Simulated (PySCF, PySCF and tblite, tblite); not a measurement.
# C4H9NSe: a scan of pyramidal angle, part 4 of 4

PySCF and tblite. Atoms count from 0. The steps go on from the part before.

### Step 17. Couplings, coordinate held at 24.2: B3LYP/pcseg-1+pcJ-1

What the job is given:

```
{"job": {"kind": "j", "xc": "B3LYP", "basis": {"default": "pcseg-1", "H": "pcJ-1", "N": "pcJ-1"}, "nuclei": ["H", "N"], "every": 2, "pop": false}, "charge": 0, "multiplicity": 1}
C      1.363409     0.202364     0.043867
C      1.062690    -1.287171    -0.024636
Se    -0.493502    -1.629768    -1.176059
C     -1.621442    -0.359842    -0.186441
C     -0.947176     1.000592    -0.095312
N      0.276785     0.920038     0.661329
H      1.576123     0.569519    -0.979458
H      2.260887     0.350139     0.651132
H      0.825682    -1.677982     0.965786
H      1.901473    -1.837749    -0.449866
H     -2.569447    -0.293312    -0.719734
H     -1.782744    -0.776567     0.808612
H     -0.777426     1.382568    -1.121209
H     -1.622552     1.691508     0.417200
H      0.542284     1.770715     1.129952
```

Standard output:

```text
coarse grid: 55424 points
cycle   1  E = -2613.8524804140  dE = -3.331e-01  |g| = 3.611e-01  |ddm| = 3.469e+00
cycle   2  E = -2613.8349261793  dE =  1.755e-02  |g| = 4.718e-01  |ddm| = 9.343e-01
cycle   3  E = -2613.8853719058  dE = -5.045e-02  |g| = 6.328e-02  |ddm| = 5.583e-01
cycle   4  E = -2613.8863702340  dE = -9.983e-04  |g| = 1.803e-02  |ddm| = 1.175e-01
cycle   5  E = -2613.8864628248  dE = -9.259e-05  |g| = 5.772e-03  |ddm| = 3.798e-02
cycle   6  E = -2613.8864707252  dE = -7.900e-06  |g| = 1.863e-03  |ddm| = 9.133e-03
final grid: 117248 points
cycle   7  E = -2613.8863914181  dE =  9.630e-07  |g| = 2.838e-03  |ddm| = 5.060e-03
cycle   8  E = -2613.8863887570  dE =  2.661e-06  |g| = 4.390e-03  |ddm| = 6.368e-03
cycle   9  E = -2613.8863933114  dE = -4.554e-06  |g| = 1.299e-04  |ddm| = 3.916e-03
cycle  10  E = -2613.8863933161  dE = -4.665e-09  |g| = 2.858e-05  |ddm| = 2.038e-04
cycle  11  E = -2613.8863933163  dE = -1.901e-10  |g| = 5.642e-06  |ddm| = 3.213e-05
converged SCF energy = -2613.8863933163

Indirect spin-spin couplings (Hz)
  i      j    bonds     total        FC       PSO       DSO        SD
  5 N    6 H    2      0.691     0.797    -0.148     0.020     0.021
  5 N    7 H    2     -0.406    -0.304    -0.121     0.010     0.009
  5 N    8 H    3     -1.491    -1.434     0.056    -0.102    -0.011
  5 N    9 H    3     -6.569    -6.662    -0.044     0.144    -0.007
  5 N   10 H    3     -6.566    -6.658    -0.044     0.144    -0.007
  5 N   11 H    3     -1.488    -1.431     0.056    -0.102    -0.011
  5 N   12 H    2      0.693     0.799    -0.148     0.020     0.021
  5 N   13 H    2     -0.410    -0.307    -0.121     0.010     0.009
  5 N   14 H    1    -85.911   -82.214    -2.908    -0.436    -0.354
  6 H    7 H    2    -12.761   -12.633     1.512    -1.639         -
  6 H    8 H    3     11.800    12.369     1.756    -2.324         -
  6 H    9 H    3      2.301     1.769     0.201     0.331         -
  6 H   10 H    5     -0.571    -0.065     0.701    -1.207         -
  6 H   11 H    5     -0.588    -0.118     0.987    -1.457         -
  6 H   12 H    4      1.780     0.873    -1.198     2.105         -
  6 H   13 H    4     -0.663    -0.427     1.147    -1.383         -
  6 H   14 H    3     -0.686    -0.702     1.456    -1.441         -
  7 H    8 H    3      3.146     2.808     0.286     0.052         -
  7 H    9 H    3      4.524     4.175     0.216     0.133         -
  7 H   10 H    5      0.283     0.929     1.185    -1.832         -
  7 H   11 H    5     -0.201    -0.001     0.803    -1.003         -
  7 H   12 H    4     -0.663    -0.428     1.147    -1.383         -
  7 H   14 H    3      7.286     7.016     0.056     0.213         -
  8 H    9 H    2    -11.546   -12.058     1.915    -1.403         -
  8 H   10 H    4     -1.306    -0.478     0.807    -1.635         -
  8 H   11 H    4      1.055     0.087    -1.004     1.972         -
  8 H   12 H    5     -0.588    -0.117     0.987    -1.457         -
  8 H   13 H    5     -0.202    -0.001     0.803    -1.003         -
  8 H   14 H    4     -0.186    -0.357     1.369    -1.198         -
  9 H   10 H    4      0.157     1.692     1.050    -2.586         -
  9 H   11 H    4     -1.304    -0.477     0.807    -1.634         -
  9 H   12 H    5     -0.570    -0.064     0.701    -1.207         -
  9 H   13 H    5      0.282     0.928     1.185    -1.831         -
  9 H   14 H    4      1.416     1.670     1.633    -1.887         -
 10 H   11 H    2    -11.517   -12.027     1.916    -1.405         -
 10 H   12 H    3      2.301     1.769     0.200     0.332         -
 10 H   13 H    3      4.525     4.176     0.217     0.132         -
 10 H   14 H    4      1.415     1.669     1.633    -1.887         -
 11 H   12 H    3     11.799    12.368     1.756    -2.324         -
 11 H   13 H    3      3.149     2.810     0.285     0.053         -
 11 H   14 H    4     -0.186    -0.357     1.369    -1.198         -
 12 H   13 H    2    -12.747   -12.619     1.512    -1.640         -
 12 H   14 H    3     -0.685    -0.700     1.456    -1.440         -
 13 H   14 H    3      7.286     7.016     0.056     0.214         -
```

Wall time 43 s (1 thread of Arm Neoverse V1, shared host); peak memory 0.93 GiB.

In short: HOMO -5.62 eV, LUMO 0.47 eV; dipole 2.17 D.

### Step 18. Couplings, coordinate held at -24.3: B3LYP/pcseg-1+pcJ-1

What the job is given:

```
{"job": {"kind": "j", "xc": "B3LYP", "basis": {"default": "pcseg-1", "H": "pcJ-1", "N": "pcJ-1"}, "nuclei": ["H", "N"], "every": 2, "pop": false}, "charge": 0, "multiplicity": 1}
C      1.382643     0.256628    -0.033612
C      1.100428    -1.246781     0.012600
Se    -0.515096    -1.679977    -1.036654
C     -1.626766    -0.307481    -0.154013
C     -0.919661     1.049626    -0.173503
N      0.338631     1.074217     0.520371
H      1.523049     0.561389    -1.076443
H      2.306995     0.462809     0.513960
H      0.927067    -1.586000     1.036645
H      1.917927    -1.819686    -0.424717
H     -2.569737    -0.272893    -0.699354
H     -1.811195    -0.643426     0.869209
H     -0.729602     1.338280    -1.213096
H     -1.575048     1.799679     0.278883
H      0.270041     1.052395     1.527332
```

Standard output:

```text
coarse grid: 55424 points
cycle   1  E = -2613.8516622779  dE = -3.490e-01  |g| = 3.619e-01  |ddm| = 3.453e+00
cycle   2  E = -2613.8406242582  dE =  1.104e-02  |g| = 4.433e-01  |ddm| = 9.332e-01
cycle   3  E = -2613.8848722452  dE = -4.425e-02  |g| = 6.774e-02  |ddm| = 5.378e-01
cycle   4  E = -2613.8859522465  dE = -1.080e-03  |g| = 1.590e-02  |ddm| = 1.155e-01
cycle   5  E = -2613.8860184716  dE = -6.623e-05  |g| = 5.090e-03  |ddm| = 3.347e-02
cycle   6  E = -2613.8860250438  dE = -6.572e-06  |g| = 1.447e-03  |ddm| = 9.017e-03
final grid: 117248 points
cycle   7  E = -2613.8859627303  dE =  5.740e-07  |g| = 2.171e-03  |ddm| = 4.404e-03
cycle   8  E = -2613.8859610018  dE =  1.729e-06  |g| = 3.408e-03  |ddm| = 5.439e-03
cycle   9  E = -2613.8859639210  dE = -2.919e-06  |g| = 1.522e-04  |ddm| = 3.279e-03
cycle  10  E = -2613.8859639268  dE = -5.818e-09  |g| = 1.676e-05  |ddm| = 1.847e-04
cycle  11  E = -2613.8859639269  dE = -6.821e-11  |g| = 4.578e-06  |ddm| = 2.154e-05
converged SCF energy = -2613.8859639269

Indirect spin-spin couplings (Hz)
  i      j    bonds     total        FC       PSO       DSO        SD
  5 N    6 H    2     -2.042    -1.904    -0.119    -0.024     0.006
  5 N    7 H    2     -1.785    -1.713    -0.093     0.010     0.012
  5 N    8 H    3     -1.133    -1.039    -0.033    -0.054    -0.007
  5 N    9 H    3     -2.372    -2.486    -0.016     0.151    -0.020
  5 N   10 H    3     -2.375    -2.488    -0.016     0.151    -0.020
  5 N   11 H    3     -1.128    -1.034    -0.033    -0.054    -0.007
  5 N   12 H    2     -2.042    -1.905    -0.119    -0.024     0.006
  5 N   13 H    2     -1.771    -1.699    -0.092     0.009     0.012
  5 N   14 H    1    -83.183   -79.360    -3.005    -0.458    -0.360
  6 H    7 H    2    -14.933   -14.756     1.527    -1.704         -
  6 H    8 H    3     12.406    12.995     1.738    -2.326         -
  6 H    9 H    3      2.685     2.168     0.223     0.294         -
  6 H   10 H    5     -0.474    -0.008     0.660    -1.127         -
  6 H   11 H    5     -0.559    -0.080     0.969    -1.448         -
  6 H   12 H    4      0.786    -0.224    -1.417     2.427         -
  6 H   13 H    4     -0.183     0.031     1.160    -1.374         -
  6 H   14 H    3     13.430    13.583     3.151    -3.304         -
  7 H    8 H    3      3.099     2.777     0.314     0.009         -
  7 H    9 H    3      3.235     2.896     0.260     0.079         -
  7 H   10 H    5      0.816     1.459     1.169    -1.812         -
  7 H   11 H    5     -0.259    -0.028     0.816    -1.047         -
  7 H   12 H    4     -0.183     0.031     1.159    -1.373         -
  7 H   13 H    4     -0.295    -0.058     1.485    -1.722         -
  7 H   14 H    3      3.921     3.668     0.368    -0.115         -
  8 H    9 H    2    -11.809   -12.348     1.913    -1.374         -
  8 H   10 H    4     -1.443    -0.560     0.816    -1.699         -
  8 H   11 H    4      0.878     0.078    -0.816     1.617         -
  8 H   12 H    5     -0.558    -0.080     0.969    -1.448         -
  8 H   13 H    5     -0.257    -0.027     0.815    -1.045         -
  8 H   14 H    4      0.407    -0.194    -0.724     1.325         -
  9 H   10 H    4     -0.491     1.050     1.016    -2.557         -
  9 H   11 H    4     -1.442    -0.559     0.815    -1.698         -
  9 H   12 H    5     -0.476    -0.008     0.662    -1.129         -
  9 H   13 H    5      0.817     1.459     1.169    -1.812         -
  9 H   14 H    4     -0.877    -0.590     1.237    -1.524         -
 10 H   11 H    2    -11.786   -12.325     1.914    -1.376         -
 10 H   12 H    3      2.696     2.177     0.221     0.297         -
 10 H   13 H    3      3.230     2.891     0.260     0.078         -
 10 H   14 H    4     -0.876    -0.589     1.237    -1.525         -
 11 H   12 H    3     12.415    13.004     1.737    -2.326         -
 11 H   13 H    3      3.110     2.786     0.312     0.011         -
 11 H   14 H    4      0.407    -0.194    -0.722     1.322         -
 12 H   13 H    2    -14.933   -14.757     1.527    -1.704         -
 12 H   14 H    3     13.425    13.578     3.151    -3.304         -
 13 H   14 H    3      3.930     3.676     0.366    -0.113         -
```

It took 43 s on 1 thread of Arm Neoverse V1, shared host; peak memory 0.93 GiB.

In short: HOMO -5.53 eV, LUMO 0.41 eV; dipole 1.61 D.

### Step 19. The scan in numbers

What the job is given:

```
{"job": {"smiles": "C1C[Se]CCN1", "charge": 0, "mult": 1, "motion": "pyramidal angle", "what": "nitrogen in a ring", "atoms": [5], "drives": [{"terms": [["t", [14, 4, 0, 5], 0.3333333333333333], ["t", [4, 0, 14, 5], 0.3333333333333333], ["t", [0, 14, 4, 5], 0.3333333333333333]], "values": [-1.3, -1, -0.7, -0.35, 0, 0.35, 0.7, 1, 1.3], "scaled": true}], "study": "scan", "seed": 287, "jobs": [{"kind": "nmr", "xc": "revPBE", "basis": "pcSseg-1", "solvent": "chloroform", "every": 1}, {"kind": "j", "xc": "B3LYP", "basis": {"default": "pcseg-1", "H": "pcJ-1", "N": "pcJ-1"}, "nuclei": ["H", "N"], "every": 2}], "xc": "revPBE", "basis": "pcSseg-1", "kind": "scan"}, "charge": 0, "multiplicity": 1}
C      1.378272     0.263872    -0.041861
C      1.087217    -1.234173     0.021019
Se    -0.520784    -1.683599    -1.028521
C     -1.611938    -0.300643    -0.141703
C     -0.909827     1.055210    -0.179775
N      0.353607     1.115434     0.524181
H      1.518122     0.565120    -1.084768
H      2.309586     0.464268     0.498236
H      0.908569    -1.559236     1.049489
H      1.908258    -1.812757    -0.402079
H     -2.563626    -0.265992    -0.671764
H     -1.783097    -0.628284     0.887231
H     -0.721565     1.339757    -1.219741
H     -1.571209     1.806523     0.264367
H      0.214000     0.882489     1.503777
```

Standard output:

```text
coordinate    xTB      DFT (kcal/mol)
    40.20    2.663    0.894
    32.90    1.432    0.184
    24.20    2.702    1.543
    12.40    5.197    4.155
    -0.30    6.014    5.287
   -12.80    4.157    3.860
   -24.30    1.208    1.280
   -32.80    0.000    0.000
   -39.90    1.517    1.149
```

Shieldings (ppm) of atoms that vary much, hydrogens weighed ten times:

```csv
coordinate (°),DFT energy (kcal/mol),N5,H14,Se2,C4,C0
40.2,0.89,194.1,30.13,1501,123.4,123.4
32.9,0.18,199.1,30.16,1503,125.9,125.9
24.2,1.54,209.3,30.11,1510,128.2,128.2
12.4,4.16,223.3,30.08,1507,129.4,129.4
-0.3,5.29,231.5,30.26,1504,129.5,129.5
-12.8,3.86,228.5,30.65,1504,129.2,129.2
-24.3,1.28,215.9,31.04,1505,128.5,128.5
-32.8,0.00,203.4,31.29,1505,127.5,127.5
-39.9,1.15,193.5,31.41,1505,126.1,126.1
```

Couplings (Hz) that vary most:

```csv
coordinate (°),N5–H14,H12–H14,H6–H14,H7–H14,H13–H14,N5–H9
40.2,-61.4,1.7,1.7,5.2,5.2,-5.9
24.2,-85.9,-0.7,-0.7,7.3,7.3,-6.6
-0.3,-106.1,4.4,4.4,8.1,8.1,-4.9
-24.3,-83.2,13.4,13.4,3.9,3.9,-2.4
-39.9,-58.6,13.7,13.7,1.6,1.6,-1.2
```

### Step 20. Results

The summary covers parts 1 to 4.

| quantity | value |
| --- | --- |
| energy range along the scan | DFT 5.29, xTB 6.01 kcal/mol |
| range of σ(N5) | 193.5 to 231.5 ppm |

In words: The coupling N5–H14 swings from -106.1 to -58.6 Hz along the coordinate. The DFT energy changes by 5.29 kcal/mol over the points computed, against kT of 0.59 kcal/mol at 298 K.
